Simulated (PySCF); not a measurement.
# SiF3 (SMILES F[Si](F)F) at 6 levels

Wanted: a comparison of 6 runs (UB3LYP/6-31G*, U-wB97M-V/aug-cc-pVDZ, UB2PLYP/aug-cc-pVDZ, UBHLYP/aug-cc-pVDZ, UBLYP/aug-cc-pVDZ, UTPSS/aug-cc-pVDZ) of SiF3. Input form: a Python script.

The calculation is run with PySCF 2.14.0.

1 further run of the same task is left out (set aside as unsound or not needed). Runs told in other sessions of the task aren't counted.

## 1. The molecule

SiF3 has 4 atoms, charge 0, and is taken as a doublet. As SMILES, `F[Si](F)F`. One bond was lengthened or shortened from a relaxed shape.

Bond lengths: F1–Si2 1.829 Å, Si2–F3 1.590 Å, Si2–F4 1.590 Å. Angles: F1–Si2–F3 104.5°, F1–Si2–F4 104.3°, F3–Si2–F4 104.5°.

## 2. The energy at UB3LYP/6-31G(d) (spherical functions) (run 1)

File geometry.xyz:

```xyz
4
F3Si
F      0.954867    -0.621939     1.246561
Si    -0.325240     0.244050     0.268860
F     -0.962750    -0.889100    -0.646850
F      0.500100     1.154030    -0.741040
```

File calc.py:

```python
from pyscf import gto, dft

molecule = gto.M(
    atom='geometry.xyz',
    spin=1,
    verbose=4,
    basis='6-31g*',
    max_memory=1860,
)

mf = dft.UKS(molecule)
mf.xc = 'b3lyp'
mf.conv_tol = 1e-10
mf.grids.level = 5
mf.kernel()
if not mf.converged:
    mf = mf.newton().run(mf.mo_coeff, mf.mo_occ)

e_tot = mf.e_tot
print('E = %.10f Eh' % e_tot)
```

Launch:

```console
$ OMP_NUM_THREADS=1 python calc.py
```

What it wrote:

```text
PySCF version 2.14.0

[INPUT] num. atoms = 4
[INPUT] num. electrons = 41
[INPUT] charge = 0
[INPUT] spin (= nelec alpha-beta = 2S) = 1
[INPUT] symmetry False subgroup None
[INPUT] Mole.unit = angstrom
[INPUT] Symbol           X                Y                Z      unit          X                Y                Z       unit  Magmom
[INPUT]  1 F      0.954867000000  -0.621939000000   1.246561000000 AA    1.804437115385  -1.175294376186   2.355658887564 Bohr   0.0
[INPUT]  2 Si    -0.325240000000   0.244050000000   0.268860000000 AA   -0.614614524754   0.461187660700   0.508071765851 Bohr   0.0
[INPUT]  3 F     -0.962750000000  -0.889100000000  -0.646850000000 AA   -1.819333826425  -1.680155497351  -1.222369343675 Bohr   0.0
[INPUT]  4 F      0.500100000000   1.154030000000  -0.741040000000 AA    0.945052034895   2.180800639532  -1.400362647348 Bohr   0.0

nuclear repulsion = 169.038608008881
number of shells = 26
number of NR pGTOs = 132
number of NR cGTOs = 60
basis = 6-31g*
ecp = {}

[... 34 lines left out ...]
WARN: HOMO -0.228293707053682 >= LUMO -0.228293707053683
[... 50 lines left out ...]
converged SCF energy = -589.106613688208  <S^2> = 0.75171425  2S+1 = 2.0017135
E = -589.1066136882 Eh
```

It took 16 s on 1 thread of Arm Neoverse V1, shared host; peak memory 0.33 GiB.

## 3. A single-point energy at U-wB97M-V/aug-cc-pVDZ (run 2)

File mol.xyz:

```xyz
4
F3Si
F      0.954867    -0.621939     1.246561
Si    -0.325240     0.244050     0.268860
F     -0.962750    -0.889100    -0.646850
F      0.500100     1.154030    -0.741040
```

File run.py:

```python
from pyscf import gto, dft

molecule = gto.M(
    atom='mol.xyz',
    spin=1,
    basis='aug-cc-pvdz',
    verbose=3,
    max_memory=1860,
)

ks = dft.UKS(molecule)
ks.xc = 'wb97m-v'
ks.grids.level = 5
ks.nlcgrids.level = 1
ks.conv_tol = 1e-10
ks.kernel()
if not ks.converged:
    ks = ks.newton().run(ks.mo_coeff, ks.mo_occ)

e_tot = ks.e_tot
print('E = %.10f Eh' % e_tot)
```

Launch:

```console
$ OMP_NUM_THREADS=1 python run.py
```

What it wrote:

```text
WARN: HOMO -0.229824778788844 >= LUMO -0.229824778788843

converged SCF energy = -589.081533152354  <S^2> = 0.75142238  2S+1 = 2.0014219
E = -589.0815331524 Eh
```

Wall time 98 s (1 thread of Arm Neoverse V1, shared host); peak memory 0.54 GiB.

Run 3 isn't shown in full; the table further down has it.

## 4. The energy at UBHLYP/aug-cc-pVDZ (run 4)

File start.xyz:

```xyz
4
F3Si
F      0.954867    -0.621939     1.246561
Si    -0.325240     0.244050     0.268860
F     -0.962750    -0.889100    -0.646850
F      0.500100     1.154030    -0.741040
```

File calc.py:

```python
from pyscf import gto, dft

mol = gto.M(
    atom='start.xyz',
    max_memory=1860,
    spin=1,
    basis='aug-cc-pvdz',
    verbose=3,
)

myscf = dft.UKS(mol, xc='bhandhlyp')
myscf.grids.level = 5
myscf.conv_tol = 1e-10
myscf.kernel()
if not myscf.converged:
    myscf = myscf.newton().run(myscf.mo_coeff, myscf.mo_occ)

e_tot = myscf.e_tot
print('E(%s) = %.9f' % ('BHLYP', e_tot))
```

Launch:

```console
$ OMP_NUM_THREADS=1 python calc.py
```

What it wrote:

```text
WARN: HOMO -0.232313406192678 >= LUMO -0.23231340619268

converged SCF energy = -589.056002023718  <S^2> = 0.7528628  2S+1 = 2.0028608
E(BHLYP) = -589.056002024
```

It took 26 s on 1 thread of Arm Neoverse V1, shared host; peak memory 0.49 GiB.

Run 5 isn't shown in full; the table further down has it.

## 5. A single-point energy at UTPSS/aug-cc-pVDZ (run 6)

File input.xyz:

```xyz
4

F      0.954867    -0.621939     1.246561
Si    -0.325240     0.244050     0.268860
F     -0.962750    -0.889100    -0.646850
F      0.500100     1.154030    -0.741040
```

File job.py:

```python
from pyscf import gto, dft

mol = gto.Mole()
mol.atom = 'input.xyz'
mol.verbose = 3
mol.basis = 'aug-cc-pvdz'
mol.charge = 0
mol.spin = 1
mol.max_memory = 1860
mol.build()

mf = dft.UKS(mol, xc='tpss')
mf.grids.level = 5
mf.conv_tol = 1e-10
mf.kernel()
if not mf.converged:
    mf = mf.newton().run(mf.mo_coeff, mf.mo_occ)

e_final = mf.e_tot
print('Final energy', e_final)
```

Launch:

```console
$ OMP_NUM_THREADS=1 python job.py
```

What it wrote:

```text
WARN: HOMO -0.221143090098539 >= LUMO -0.221143090098538

converged SCF energy = -589.203959203554  <S^2> = 0.75160527  2S+1 = 2.0016046
Final energy -589.2039592035537
```

It took 64 s on 1 thread of Arm Neoverse V1, shared host; peak memory 0.54 GiB.

## 6. All runs side by side

```csv
run,level,nlc grid,frozen core orbitals,energy (Eh),dipole moment (D),HOMO energy (eV),LUMO energy (eV),wall time
1,UB3LYP/6-31G* (spherical functions),–,–,-589.106614,2.26,-8.08,-4.65,16 s
2,U-wB97M-V/aug-cc-pVDZ,1,–,-589.081533,2.51,-10.77,-3.03,98 s
3,UB2PLYP/aug-cc-pVDZ,–,8,-588.851145,2.68,-10.28,-3.42,29 s
4,UBHLYP/aug-cc-pVDZ,–,–,-589.056002,2.67,-10.24,-3.94,26 s
5,UBLYP/aug-cc-pVDZ,–,–,-589.147187,2.26,-7.30,-5.67,27 s
6,UTPSS/aug-cc-pVDZ,–,–,-589.203959,2.23,-7.62,-5.53,64 s
```

## 7. Outcome

| quantity | value |
| --- | --- |
| run 6: total energy | -589.20396 Eh |
| run 6: dipole moment | 2.23 D |
| run 6: HOMO energy (highest over α and β) | -7.62 eV |
| run 6: LUMO energy (lowest over α and β) | -5.53 eV |
| run 6: ⟨S²⟩ | 0.752 |

In words: The dipole moment (its size) runs from 2.23 D (UTPSS/aug-cc-pVDZ) to 2.68 D (UB2PLYP/aug-cc-pVDZ). A double hybrid's value is that of its SCF part. Totals of different functionals can't be ranked against each other. All runs together took 4.3 min, the longest 98 s.
